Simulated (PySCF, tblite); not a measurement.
# C5H8N2OS: geometry, infrared bands and NMR shifts

Wanted: the infrared bands and NMR shifts of C5H8N2OS (`COCCc1ncsn1`), by calculation.

Programs: tblite 0.8.0 and PySCF 2.14.0, with density-fitted response routines of our own. Each step states its level of theory. These are calculated values for one molecule in the gas phase, unless marked as measured. Atoms are numbered from 0 throughout.

### Step 1. The starting structure

17 atoms, charge 0, multiplicity 1; geometry from: force field or distance geometry start.

Bonds of the start (Å): C0–O1 1.36, O1–C2 1.38, C2–C3 1.49, C3–C4 1.53, C4–N5 1.31, N5–C6 1.32, C6–S7 1.77, S7–N8 1.87, N8–C4 1.33, C0–H9 1.12, C0–H10 1.14, C0–H11 1.09, C2–H12 1.12, C2–H13 1.11, C3–H14 1.11, C3–H15 1.11, C6–H16 1.08.

### Step 2. Optimising the geometry with GFN2-xTB

What the job is given:

```
{"job": {"kind": "relax", "xc": "GFN2-xTB", "basis": "xTB"}, "charge": 0, "multiplicity": 1}
C     -2.662500     0.039700    -0.668200
O     -2.214400    -0.659900     0.408900
C     -0.906300    -0.348100     0.714200
C      0.011300    -0.636100    -0.423900
C      1.394700    -0.253200     0.101000
N      1.866800     0.954300    -0.074800
C      3.068200     1.252500     0.377000
S      3.722100    -0.199900     1.143500
N      2.161100    -1.140700     0.723800
H     -2.583700     1.132200    -0.426500
H     -3.755900    -0.203500    -0.888600
H     -2.147500    -0.255900    -1.585300
H     -0.774500     0.736700     0.969200
H     -0.534700    -0.949000     1.576200
H     -0.227300     0.038100    -1.273100
H      0.025300    -1.712300    -0.682000
H      3.550000     2.217000     0.297700
```

Run with:

```
$ OMP_NUM_THREADS=1 python probes_run.py task.json out
```

The driver reads the jobs from task.json and runs them one after another.

The program printed:

```text
step      E/eV     max force
  0    -758.93377    3.712
  1    -759.53767    2.370
  2    -759.83621    1.670
  3    -759.93654    1.033
  4    -759.98123    0.446
  5    -760.00565    0.398
  6    -760.02663    0.333
  7    -760.03920    0.268
  8    -760.04809    0.211
  9    -760.05459    0.194
 10    -760.05868    0.174
 11    -760.06209    0.171
 12    -760.06634    0.191
 13    -760.07211    0.257
 14    -760.07853    0.220
 15    -760.08383    0.176
 16    -760.08732    0.141
 17    -760.08972    0.124
 18    -760.09149    0.128
 19    -760.09270    0.097
 20    -760.09369    0.097
 21    -760.09483    0.096
 22    -760.09613    0.099
 23    -760.09734    0.079
 24    -760.09826    0.080
 25    -760.09891    0.077
 26    -760.09944    0.059
 27    -760.09989    0.047
 28    -760.10025    0.050
 29    -760.10056    0.045
 30    -760.10082    0.032
 31    -760.10101    0.036
 32    -760.10117    0.040
 33    -760.10137    0.041
 34    -760.10163    0.043
 35    -760.10188    0.038
 36    -760.10205    0.028
 37    -760.10215    0.024
 38    -760.10224    0.027
 39    -760.10233    0.030
 40    -760.10242    0.021
 41    -760.10249    0.023
 42    -760.10258    0.025
 43    -760.10271    0.048
 44    -760.10294    0.068
 45    -760.10328    0.070
 46    -760.10367    0.056
 47    -760.10401    0.060
 48    -760.10434    0.053
 49    -760.10468    0.061
 50    -760.10498    0.046
 51    -760.10519    0.037
 52    -760.10535    0.033
 53    -760.10550    0.033
 54    -760.10564    0.031
 55    -760.10574    0.026
 56    -760.10580    0.016
 57    -760.10583    0.016
 58    -760.10586    0.013
 59    -760.10589    0.015
 60    -760.10591    0.014
 61    -760.10595    0.019
 62    -760.10599    0.020
 63    -760.10605    0.018
 64    -760.10612    0.020
 65    -760.10620    0.022
 66    -760.10631    0.032
 67    -760.10646    0.035
 68    -760.10663    0.032
 69    -760.10680    0.038
 70    -760.10697    0.033
 71    -760.10711    0.029
 72    -760.10722    0.021
 73    -760.10729    0.022
 74    -760.10737    0.021
 75    -760.10745    0.023
 76    -760.10753    0.028
 77    -760.10760    0.027
 78    -760.10767    0.021
 79    -760.10775    0.019
 80    -760.10780    0.019
 81    -760.10784    0.013
 82    -760.10787    0.013
 83    -760.10790    0.011
 84    -760.10792    0.015
 85    -760.10794    0.012
 86    -760.10795    0.009
```

The steps of the relaxation: (not every step is listed)

```csv
step,energy from step 0 (eV),largest force (eV/Å)
0,0.0000,3.7122
1,-0.6039,2.3704
2,-0.9024,1.6703
3,-1.0028,1.0326
4,-1.0475,0.4461
5,-1.0719,0.3984
6,-1.0929,0.3334
7,-1.1054,0.2683
8,-1.1143,0.2110
15,-1.1501,0.1764
22,-1.1624,0.0990
29,-1.1668,0.0449
36,-1.1683,0.0278
43,-1.1689,0.0484
50,-1.1712,0.0458
57,-1.1721,0.0157
64,-1.1724,0.0204
71,-1.1733,0.0290
78,-1.1739,0.0206
81,-1.1741,0.0133
82,-1.1741,0.0125
83,-1.1741,0.0112
84,-1.1742,0.0148
85,-1.1742,0.0124
86,-1.1742,0.0094
```

Distances of close pairs at the start and the end, largest changes first:

```csv
bond,before (Å),after (Å),change (Å)
S7–N8,1.870,1.629,-0.241
C0–H10,1.142,1.088,-0.053
C2–C3,1.490,1.542,+0.052
C4–N5,1.308,1.356,+0.048
C0–O1,1.360,1.406,+0.046
C3–C4,1.528,1.484,-0.044
C6–S7,1.768,1.730,-0.037
N5–C6,1.318,1.288,-0.030
```

The end geometry stands in the next job.

### Step 3. Infrared spectrum with GFN2-xTB

What the job is given:

```
{"job": {"kind": "ir", "xc": "GFN2-xTB", "basis": "xTB"}, "charge": 0, "multiplicity": 1}
C     -2.821591     0.042050    -0.676219
O     -2.190901    -0.684415     0.349638
C     -0.891794    -0.255209     0.661420
C      0.162108    -0.669154    -0.385782
C      1.511361    -0.243723     0.061990
N      1.874738     1.062087     0.013068
C      3.070026     1.195277     0.473991
S      3.747725    -0.316041     0.974924
N      2.382353    -1.092302     0.542063
H     -2.829613     1.115889    -0.452664
H     -3.844893    -0.325421    -0.723424
H     -2.341605    -0.114190    -1.648414
H     -0.863027     0.837282     0.787790
H     -0.652680    -0.731467     1.615911
H     -0.057089    -0.182269    -1.337187
H      0.141760    -1.751432    -0.509453
H      3.596125     2.125068     0.541363
```

The program printed:

```text
mode    cm-1     km/mol
  1      27.5      0.55
  2      41.4      0.85
  3      97.5      0.32
  4     108.5      1.95
  5     196.3      0.72
  6     294.1      5.06
  7     307.9      1.95
  8     341.5     22.30
  9     451.9      7.51
 10     476.9      0.07
 11     621.1      1.12
 12     679.9      6.36
 13     725.6      7.41
 14     785.4      6.91
 15     801.9     11.80
 16     807.8     12.78
 17     875.3     50.27
 18     957.1     31.16
 19     972.4      3.57
 20    1024.7     42.03
 21    1038.2      1.98
 22    1106.0     91.55
 23    1130.4     25.50
 24    1133.5     47.49
 25    1138.7      8.58
 26    1207.4     18.59
 27    1257.7     14.58
 28    1279.8      1.91
 29    1328.6     61.62
 30    1341.2     48.30
 31    1405.9      0.28
 32    1426.8      8.82
 33    1452.2     15.48
 34    1456.8      1.04
 35    1472.0      5.45
 36    1488.1      4.98
 37    1518.3    189.62
 38    2873.9     44.41
 39    2905.9     52.66
 40    2929.3     38.96
 41    2968.2     15.39
 42    2990.2     25.24
 43    3017.5     11.63
 44    3028.6     19.96
 45    3174.0      2.09
```

Which atoms move in the most intense modes:

```csv
cm⁻¹,km/mol,atoms
875,50.3,"N8 71 %, S7 11 %, C6 10 %"
1106,91.5,"O1 24 %, C0 19 %, C2 13 %, H14 10 %"
1134,47.5,H16 34 %
1329,61.6,"C4 57 %, N5 23 %"
1341,48.3,"H12 36 %, H13 31 %, C2 15 %"
1518,189.6,"C4 31 %, N5 26 %, C6 24 %, N8 15 %"
2874,44.4,H12 93 %
2906,52.7,"H9 70 %, H11 21 %"
```

### Step 4. Shielding tensors: PBE0/pcSseg-1

Same as in step 3 but for these lines:

```diff
@@ -1,2 +1,2 @@
-{"job": {"kind": "ir", "xc": "GFN2-xTB", "basis": "xTB"}, "charge": 0, "multiplicity": 1}
+{"job": {"kind": "nmr", "xc": "PBE0", "basis": "pcSseg-1"}, "charge": 0, "multiplicity": 1}
 C     -2.821591     0.042050    -0.676219
```

With the program's defaults for keys left out, this is: GIAO PBE0/pcSseg-1 NMR shielding, non-relativistic, gas phase.

The program printed:

```text
coarse grid: 15224 points
cycle   1  E = -777.4580212962  dE =  1.596e+00  |g| = 6.257e-01  |ddm| = 3.890e+00
cycle   2  E = -777.3576527421  dE =  1.004e-01  |g| = 9.529e-01  |ddm| = 1.457e+00
cycle   3  E = -777.5350678253  dE = -1.774e-01  |g| = 1.140e-01  |ddm| = 9.449e-01
cycle   4  E = -777.5370122700  dE = -1.944e-03  |g| = 6.671e-02  |ddm| = 1.312e-01
cycle   5  E = -777.5380024181  dE = -9.901e-04  |g| = 1.750e-02  |ddm| = 6.737e-02
cycle   6  E = -777.5380616607  dE = -5.924e-05  |g| = 6.169e-03  |ddm| = 1.761e-02
cycle   7  E = -777.5380686002  dE = -6.940e-06  |g| = 2.585e-03  |ddm| = 6.224e-03
final grid: 143960 points
cycle   8  E = -777.6025552048  dE = -4.275e-05  |g| = 1.176e-02  |ddm| = 3.126e-02
cycle   9  E = -777.6025254717  dE =  2.973e-05  |g| = 1.707e-02  |ddm| = 1.934e-02
cycle  10  E = -777.6025823175  dE = -5.685e-05  |g| = 1.918e-03  |ddm| = 1.286e-02
cycle  11  E = -777.6025831273  dE = -8.099e-07  |g| = 5.509e-04  |ddm| = 1.955e-03
cycle  12  E = -777.6025831931  dE = -6.574e-08  |g| = 2.096e-04  |ddm| = 6.645e-04
cycle  13  E = -777.6025832027  dE = -9.606e-09  |g| = 6.409e-05  |ddm| = 2.299e-04
cycle  14  E = -777.6025832033  dE = -6.601e-10  |g| = 3.163e-05  |ddm| = 6.817e-05
cycle  15  E = -777.6025832036  dE = -2.440e-10  |g| = 4.645e-06  |ddm| = 3.182e-05
converged SCF energy = -777.6025832036

GIAO shielding tensors (ppm)
atom      isotropic    diamagn.    paramagn.     s11        s22        s33       span
  0 C      127.904     244.899    -116.995     91.034    110.045    182.632     91.598
  1 O      310.201     392.838     -82.637    262.428    313.966    354.209     91.780
  2 C      110.689     246.759    -136.070     78.349     91.609    162.110     83.761
  3 C      152.052     247.458     -95.406    128.314    151.929    175.913     47.599
  4 C        9.576     254.442    -244.866    -57.741      9.907     76.563    134.304
  5 N      -75.094     327.990    -403.085   -333.186   -113.077    220.980    554.166
  6 C        7.108     258.335    -251.226    -91.964      5.850    107.440    199.404
  7 S       66.545    1056.985    -990.439   -153.775    150.361    203.050    356.826
  8 N      -41.626     324.744    -366.370   -247.604    -84.952    207.679    455.283
  9 H       28.539      29.140      -0.601     25.470     25.722     34.425      8.955
 10 H       27.767      27.317       0.450     23.698     25.569     34.036     10.338
 11 H       27.904      29.898      -1.995     24.068     26.423     33.220      9.152
 12 H       27.910      32.129      -4.219     22.769     29.616     31.345      8.576
 13 H       27.573      30.818      -3.245     22.477     29.150     31.092      8.616
 14 H       27.876      31.688      -3.811     24.519     27.728     31.382      6.863
 15 H       28.462      30.946      -2.484     23.475     28.909     33.004      9.529
 16 H       22.333      29.541      -7.208     19.924     20.752     26.324      6.400
```

Run time: 2.4 min. Hardware: 1 thread of Intel Xeon at 2.50GHz, shared host; peak memory 0.87 GiB.

Shifts follow as δ = σ(reference) − σ, with reference shieldings (ppm) from runs at the same level and on the same kind of geometry: ¹H TMS 31.72, ¹³C TMS 186.9, ¹⁵N NH3 267.7, ¹⁷O H2O 336.1, ³³S CS2 504. The references are single molecules in the gas phase, so shifts against H2O, NH3 or PH3 are not on the usual liquid scales. Atoms listed in one row are averaged.

```csv
atoms,environment,σ (ppm),δ (ppm),δ scaled to CDCl3
C6,aromatic CH between two ring heteroatoms,7.1,179.8,169.2
C4,substituted aromatic carbon next to a ring nitrogen,9.6,177.3,171.2
C2,sp3 CH2 bonded to O,110.7,76.2,72.5
C0,methyl carbon bonded to O,127.9,59.0,55.7
C3,sp3 CH2 on an aromatic ring,152.1,34.9,32.1
H16,hydrogen on an aromatic CH between two ring heteroatoms,22.33,9.38,8.95
"H12, H13",hydrogen on an sp3 CH2 bonded to O,27.74,3.98,3.85
"H9, H10, H11",hydrogen on a methyl carbon bonded to O,28.07,3.65,3.54
"H14, H15",hydrogen on an sp3 CH2 on an aromatic ring,28.17,3.55,3.45
O1,ether oxygen,310.2,25.9,–
N5,pyridine-type nitrogen of an azole,-75.1,342.8,–
N8,pyridine-type nitrogen of an azole,-41.6,309.4,–
S7,aromatic ring sulfur,67,437,–
```

The scaled column applies a straight-line fit of computed shieldings to shifts measured in CDCl3, with any fitted terms for Cl, Br or S neighbours (root-mean-square error 0.16 ppm for H, 1.9 ppm for C).

Charges from the same density, by scheme (e):

```csv
atoms,Mulliken,IAO,Hirshfeld,ESP fit
C0,-0.03,-0.20,-0.04,-0.12
O1,-0.51,-0.39,-0.15,-0.38
C2,0.06,-0.04,0.01,0.27
C3,-0.12,-0.29,-0.08,-0.42
C4,0.19,0.22,0.11,0.71
N5,-0.37,-0.31,-0.17,-0.57
C6,-0.05,-0.16,0.00,0.09
S7,0.36,0.48,0.17,0.16
N8,-0.49,-0.48,-0.20,-0.50
```

Mayer bond orders: C0–O1 0.94, O1–C2 0.94, C2–C3 1.01, C3–C4 1.01, C4–N5 1.26, N5–C6 1.65, C6–S7 1.20, S7–N8 1.18, N8–C4 1.59.

Ring of atoms C4, N5, C6, S7, N8: NICS(0) -13.9, NICS(1) -13.0, NICS(1)zz -31.9 ppm.

The fields below are evaluated on a grid from the run's orbitals.

Frontier orbitals at PBE0/pcSseg-1, with the share of their density that lies nearest to each atom:

```csv
orbital,energy (eV),lies on
HOMO,-7.31,O1 49 %; C3 7 %; S7 7 %
LUMO,-1.34,C6 28 %; S7 23 %; N8 19 %
```

ELF in a plane through or near 9 of the atoms.

Ten even steps from '0' (0.00) to '9' (1.00):
```
0000000000000000000000000000
0000000000000000000000000000
0000000000000000000000000000
0000000045400000000000000000
0000100188810373000000000000
0025752399810795002100000000
0048985653711684036400000000
0058921754735564057500220000
0048835457548477257526993000
0025634603228687336669997000
0001278736853254215239998000
0000043485450012105448995000
0000386185582012018984330000
0002899847995001039995000000
0004999814884000039996000000
0000799301320000004751000000
0000032000000000000000000000
0000000000000000000000000000
0000000000000000000000000000
0000000000000000000000000000
```
The map spans 13.1 Å across and 8.7 Å up, centred on the molecule. Atoms in the plane (x, y in Å): C0 (2.9, -0.4), C4 (-1.5, 0.4), N5 (-1.9, -0.9), C6 (-3.2, -0.9), S7 (-3.8, 0.7), N8 (-2.3, 1.4), H9 (2.7, -1.4), H10 (3.9, -0.1), H16 (-3.8, -1.7).

On the surface of density 0.002 e/bohr³ the electrostatic potential runs from -1.49 V near O1 to 1.59 V near H16.

### Step 5. Outcome

| quantity | value |
| --- | --- |
| strongest single infrared mode (GFN2-xTB) | 1518 cm⁻¹, 190 km/mol |
| zero-point energy (GFN2-xTB) | 81.0 kcal/mol |
| ¹³C shifts against TMS (PBE0/pcSseg-1) | 179.8, 177.3, 76.2, 59.0, 34.9 ppm |
| ¹H shifts against TMS (PBE0/pcSseg-1) | 9.38, 3.98, 3.65, 3.55 ppm |
| ¹⁷O shifts against H2O (PBE0/pcSseg-1) | 25.9 ppm |
| ¹⁵N shifts against NH3 (PBE0/pcSseg-1) | 342.8, 309.4 ppm |
| ³³S shifts against CS2 (PBE0/pcSseg-1) | 437 ppm |
| surface potential, least and greatest | -1.49 V and 1.59 V |

In words: The optimisation took 86 steps and gained 1.174 eV; among the bonded pairs, S7–N8 changed most, from 1.870 to 1.629 Å. No mode is imaginary among the 45: a minimum at this level. The strongest single mode, at 1518 cm⁻¹, moves mainly C4, N5 and C6. Unscaled tight-binding wavenumbers are off by several per cent, some by more. Its intensities can rank the bands wrongly. At PBE0/pcSseg-1: The largest span, 554 ppm, is at N5, where the paramagnetic term is -403 ppm. NICS(1)zz of -32 ppm above the planar ring from C4 marks a diatropic (aromatic) ring current. By nearest atom (PBE0/pcSseg-1), the HOMO sits on O1 49 %; C3 7 % and the LUMO on C6 28 %; S7 23 %.
